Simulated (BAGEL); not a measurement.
**doublet AlBNH4F− at 4 levels**

Wanted: a comparison of 4 runs (UHF/3-21G, ROHF/6-31G*, ROHF/def2-SVPD, UHF/def2-SVPD) of doublet AlBNH4F−. 

The results are computed with BAGEL 1.2.2.

4 further runs of the same task are left out: 4 set aside as unsound or not needed. Runs told in other sessions of the task aren't counted.

## (1) Starting point

AlBNH4F−: 8 atoms, total charge -1, spin state doublet. SMILES of the parent species: `[NH2][AlH][BH]F`. The shape is that of a PBE0-D4/def2-TZVP optimisation. This is one conformer, not always the lowest. That shape belongs to the parent species and isn't relaxed for this state.

Bond lengths: N1–Al2 1.770 Å, Al2–B3 2.169 Å, B3–F4 1.330 Å, N1–H5 1.008 Å, N1–H6 1.008 Å, Al2–H7 1.590 Å, B3–H8 1.208 Å. Angles: N1–Al2–B3 116.8°, Al2–B3–F4 118.5°, N1–Al2–H7 116.9°, B3–Al2–H7 126.3°, Al2–N1–H5 125.6°, Al2–N1–H6 124.3°, Al2–B3–H8 127.4°, F4–B3–H8 114.1°, H5–N1–H6 110.2°.

## (2) The energy at UHF/3-21G (density fitting with qzvpp-jkfit) (run 1)

job.json

```json
{ "bagel": [

{
  "title": "molecule",
  "basis": "3-21g",
  "df_basis": "qzvpp-jkfit",
  "angstrom": "true",
  "geometry": [
    { "atom": "N", "xyz": [   -1.034900,    1.238000,    0.178100 ] },
    { "atom": "Al", "xyz": [    0.358400,    0.247200,    0.637000 ] },
    { "atom": "B", "xyz": [    0.824000,   -1.438600,   -0.645900 ] },
    { "atom": "F", "xyz": [    0.022100,   -1.693000,   -1.675500 ] },
    { "atom": "H", "xyz": [   -1.365500,    2.050100,    0.674400 ] },
    { "atom": "H", "xyz": [   -1.614500,    1.063500,   -0.627700 ] },
    { "atom": "H", "xyz": [    1.149400,    0.679500,    1.946200 ] },
    { "atom": "H", "xyz": [    1.753200,   -2.203800,   -0.542400 ] }
  ]
},
{
  "title": "uhf",
  "charge": -1,
  "nopen": 1
},
{
  "title": "print",
  "file": "orbitals.molden",
  "orbitals": "true"
}

]}
```

Launch:

```bash
$ BAGEL_NUM_THREADS=1 BAGEL job.json > job.out
```

What it wrote:

```text
* using 1 threads per process

  ===============================================================
  ===============================================================

  *** Geometry ***

  { "atom" : "N", "xyz" : [     -1.955678,      2.339481,      0.336560 ] },
  { "atom" : "Al", "xyz" : [      0.677278,      0.467140,      1.203756 ] },
  { "atom" : "B", "xyz" : [      1.557134,     -2.718560,     -1.220574 ] },
[... 4 lines of this table left out ...]
  { "atom" : "H", "xyz" : [      3.313068,     -4.164578,     -1.024987 ] },

  Number of auxiliary basis functions:      429

  Since a DF basis is specified, we compute 2- and 3-index integrals:
    o Being stored without compression. Storage requirement is 0.008 GB

  Number of basis functions:       48
  Number of electrons      :       38

    * METHOD: MOLECULE                             0.11

  *** Open-shell HF ***

  === Nuclear Repulsion ===
   128.7017804164

      * DIIS with orbital gradients will be used.

  === UHF iteration (3-21g) ===
      0       -420.34033091          0.06676744           0.04
      1       -420.48047222          0.03691071           0.04
      2       -420.51735608          0.02188742           0.04
[... 16 lines of this table left out ...]
     19       -420.53540147          0.00000001           0.04
    * SCF iteration converged.

    * S^2 (UHF) is 0.7562

    * Permanent dipole moment:
           (    1.075926,    -0.630568,     0.478027) a.u.

    * METHOD: UHF                                  0.89

    * METHOD: PRINT                                0.00

  ===============================================================
```

Wall time 1.1 s (1 thread of Arm Neoverse V2, shared host).

## (3) A single-point energy at ROHF/6-31G(d) (density fitting with qzvpp-jkfit, spherical functions) (run 2)

input.json

```json
{ "bagel" : [

{
  "title" : "molecule",
  "basis" : "6-31gs.json",
  "df_basis" : "qzvpp-jkfit",
  "angstrom" : "true",
  "geometry" : [
    { "atom" : "N", "xyz" : [      -1.034900,       1.238000,       0.178100 ] },
    { "atom" : "Al", "xyz" : [       0.358400,       0.247200,       0.637000 ] },
    { "atom" : "B", "xyz" : [       0.824000,      -1.438600,      -0.645900 ] },
    { "atom" : "F", "xyz" : [       0.022100,      -1.693000,      -1.675500 ] },
    { "atom" : "H", "xyz" : [      -1.365500,       2.050100,       0.674400 ] },
    { "atom" : "H", "xyz" : [      -1.614500,       1.063500,      -0.627700 ] },
    { "atom" : "H", "xyz" : [       1.149400,       0.679500,       1.946200 ] },
    { "atom" : "H", "xyz" : [       1.753200,      -2.203800,      -0.542400 ] }
  ]
},

{ "title" : "rohf", "charge" : -1, "nopen" : 1 },

{ "title" : "print", "file" : "orbitals.molden", "orbitals" : "true" }

]}
```

The basis set 6-31G* is read from a file made from the Basis Set Exchange's data (not shown).

Launch:

```bash
$ BAGEL_NUM_THREADS=1 BAGEL input.json > input.out
```

What it wrote:

```text
* using 1 threads per process

  ===============================================================
  ===============================================================

  *** Geometry ***

  { "atom" : "N", "xyz" : [     -1.955678,      2.339481,      0.336560 ] },
  { "atom" : "Al", "xyz" : [      0.677278,      0.467140,      1.203756 ] },
  { "atom" : "B", "xyz" : [      1.557134,     -2.718560,     -1.220574 ] },
[... 4 lines of this table left out ...]
  { "atom" : "H", "xyz" : [      3.313068,     -4.164578,     -1.024987 ] },

  Number of auxiliary basis functions:      429

  Since a DF basis is specified, we compute 2- and 3-index integrals:
    o Being stored without compression. Storage requirement is 0.016 GB

  Number of basis functions:       68
  Number of electrons      :       38

    * METHOD: MOLECULE                             0.14

  *** Open-shell HF ***

  === Nuclear Repulsion ===
   128.7017804164

      * DIIS with orbital gradients will be used.

  === ROHF iteration (6-31gs.json) ===
      0       -422.52166980          0.05516520           0.07
      1       -422.72210654          0.03298464           0.06
      2       -422.78307422          0.02014208           0.06
[... 15 lines of this table left out ...]
     18       -422.81847814          0.00000001           0.07
    * SCF iteration converged.

    * S^2 (ROHF) is 0.7500

    * Permanent dipole moment:
           (    1.055017,    -0.501141,     0.587231) a.u.

    * METHOD: ROHF                                 1.36

    * METHOD: PRINT                                0.01

  ===============================================================
```

Run time: 1.6 s. Hardware: 1 thread of Arm Neoverse V2, shared host.

## (4) A single-point energy at ROHF/def2-SVPD (density fitting with qzvpp-jkfit) (run 3)

calc.json

```json
{ "bagel" : [

{
  "title" : "molecule",
  "basis" : "def2-svpd.json",
  "df_basis" : "qzvpp-jkfit",
  "angstrom" : true,
  "geometry" : [
    { "atom" : "N", "xyz" : [      -1.034900,       1.238000,       0.178100 ] },
    { "atom" : "Al", "xyz" : [       0.358400,       0.247200,       0.637000 ] },
    { "atom" : "B", "xyz" : [       0.824000,      -1.438600,      -0.645900 ] },
    { "atom" : "F", "xyz" : [       0.022100,      -1.693000,      -1.675500 ] },
    { "atom" : "H", "xyz" : [      -1.365500,       2.050100,       0.674400 ] },
    { "atom" : "H", "xyz" : [      -1.614500,       1.063500,      -0.627700 ] },
    { "atom" : "H", "xyz" : [       1.149400,       0.679500,       1.946200 ] },
    { "atom" : "H", "xyz" : [       1.753200,      -2.203800,      -0.542400 ] }
  ]
},

{ "title" : "rohf", "charge" : -1, "nopen" : 1 },

{ "title" : "print", "file" : "orbitals.molden", "orbitals" : true }

]}
```

The basis set def2-SVPD is read from a file made from the Basis Set Exchange's data (not shown).

Launch:

```bash
$ BAGEL_NUM_THREADS=1 BAGEL calc.json > calc.out
```

What it wrote:

```text
* using 1 threads per process

  ===============================================================
  ===============================================================

  *** Geometry ***

  { "atom" : "N", "xyz" : [     -1.955678,      2.339481,      0.336560 ] },
  { "atom" : "Al", "xyz" : [      0.677278,      0.467140,      1.203756 ] },
  { "atom" : "B", "xyz" : [      1.557134,     -2.718560,     -1.220574 ] },
[... 4 lines of this table left out ...]
  { "atom" : "H", "xyz" : [      3.313068,     -4.164578,     -1.024987 ] },

  Number of auxiliary basis functions:      429

  Since a DF basis is specified, we compute 2- and 3-index integrals:
    o Being stored without compression. Storage requirement is 0.049 GB

  Number of basis functions:      119
  Number of electrons      :       38

    * METHOD: MOLECULE                             0.17

  *** Open-shell HF ***

  === Nuclear Repulsion ===
   128.7017804164

      * DIIS with orbital gradients will be used.

  === ROHF iteration (def2-svpd.json) ===
      0       -422.23830463          0.04524139           0.14
      1       -422.48418452          0.03360383           0.14
      2       -422.58571332          0.01971351           0.15
[... 18 lines of this table left out ...]
     21       -422.65416308          0.00000001           0.14
    * SCF iteration converged.

    * S^2 (ROHF) is 0.7500

    * Permanent dipole moment:
           (    1.268211,    -0.923204,     0.373709) a.u.

    * METHOD: ROHF                                 3.33

    * METHOD: PRINT                                0.02

  ===============================================================
```

Wall time 3.9 s (1 thread of Arm Neoverse V2, shared host); peak memory 0.14 GiB.

## (5) The energy at UHF/def2-SVPD (density fitting with qzvpp-jkfit) (run 4)

input.json

```json
{ "bagel": [

{
  "title": "molecule",
  "basis": "def2-svpd.json",
  "df_basis": "qzvpp-jkfit",
  "angstrom": true,
  "geometry": [
    { "atom": "N", "xyz": [      -1.034900,       1.238000,       0.178100 ] },
    { "atom": "Al", "xyz": [       0.358400,       0.247200,       0.637000 ] },
    { "atom": "B", "xyz": [       0.824000,      -1.438600,      -0.645900 ] },
    { "atom": "F", "xyz": [       0.022100,      -1.693000,      -1.675500 ] },
    { "atom": "H", "xyz": [      -1.365500,       2.050100,       0.674400 ] },
    { "atom": "H", "xyz": [      -1.614500,       1.063500,      -0.627700 ] },
    { "atom": "H", "xyz": [       1.149400,       0.679500,       1.946200 ] },
    { "atom": "H", "xyz": [       1.753200,      -2.203800,      -0.542400 ] }
  ]
},

{ "title": "uhf", "charge": -1, "nopen": 1 },

{ "title": "print", "file": "orbitals.molden", "orbitals": true }

]}
```

The basis set def2-SVPD is read from a file made from the Basis Set Exchange's data (not shown).

Launch:

```bash
$ BAGEL_NUM_THREADS=1 BAGEL input.json > input.out
```

What it wrote:

```text
* using 1 threads per process

  ===============================================================
  ===============================================================

  *** Geometry ***

  { "atom" : "N", "xyz" : [     -1.955678,      2.339481,      0.336560 ] },
  { "atom" : "Al", "xyz" : [      0.677278,      0.467140,      1.203756 ] },
  { "atom" : "B", "xyz" : [      1.557134,     -2.718560,     -1.220574 ] },
[... 4 lines of this table left out ...]
  { "atom" : "H", "xyz" : [      3.313068,     -4.164578,     -1.024987 ] },

  Number of auxiliary basis functions:      429

  Since a DF basis is specified, we compute 2- and 3-index integrals:
    o Being stored without compression. Storage requirement is 0.049 GB

  Number of basis functions:      119
  Number of electrons      :       38

    * METHOD: MOLECULE                             0.17

  *** Open-shell HF ***

  === Nuclear Repulsion ===
   128.7017804164

      * DIIS with orbital gradients will be used.

  === UHF iteration (def2-svpd.json) ===
      0       -422.23830463          0.04524139           0.13
      1       -422.48555880          0.03361915           0.14
      2       -422.58782632          0.01971579           0.14
[... 18 lines of this table left out ...]
     21       -422.65665962          0.00000001           0.14
    * SCF iteration converged.

    * S^2 (UHF) is 0.7653

    * Permanent dipole moment:
           (    1.257263,    -0.909890,     0.377582) a.u.

    * METHOD: UHF                                  3.20

    * METHOD: PRINT                                0.02

  ===============================================================
```

Wall time 3.6 s (1 thread of Arm Neoverse V2, shared host); peak memory 0.14 GiB.

## (6) The series

| run | level | energy (Eh) | ⟨S²⟩ | wall time |
| --- | --- | --- | --- | --- |
| 1 | UHF/3-21G (density fitting with qzvpp-jkfit) | -420.535401 | 0.756 | 1.1 s |
| 2 | ROHF/6-31G* (density fitting with qzvpp-jkfit, spherical functions) | -422.818478 | 0.750 | 1.6 s |
| 3 | ROHF/def2-SVPD (density fitting with qzvpp-jkfit) | -422.654163 | 0.750 | 3.9 s |
| 4 | UHF/def2-SVPD (density fitting with qzvpp-jkfit) | -422.656660 | 0.765 | 3.6 s |

## (7) Results

| quantity | value |
| --- | --- |
| run 4: total energy | -422.65666 Eh |
| run 4: ⟨S²⟩ | 0.765 |

**Reading.** All runs together took 10 s, the longest 3.9 s.
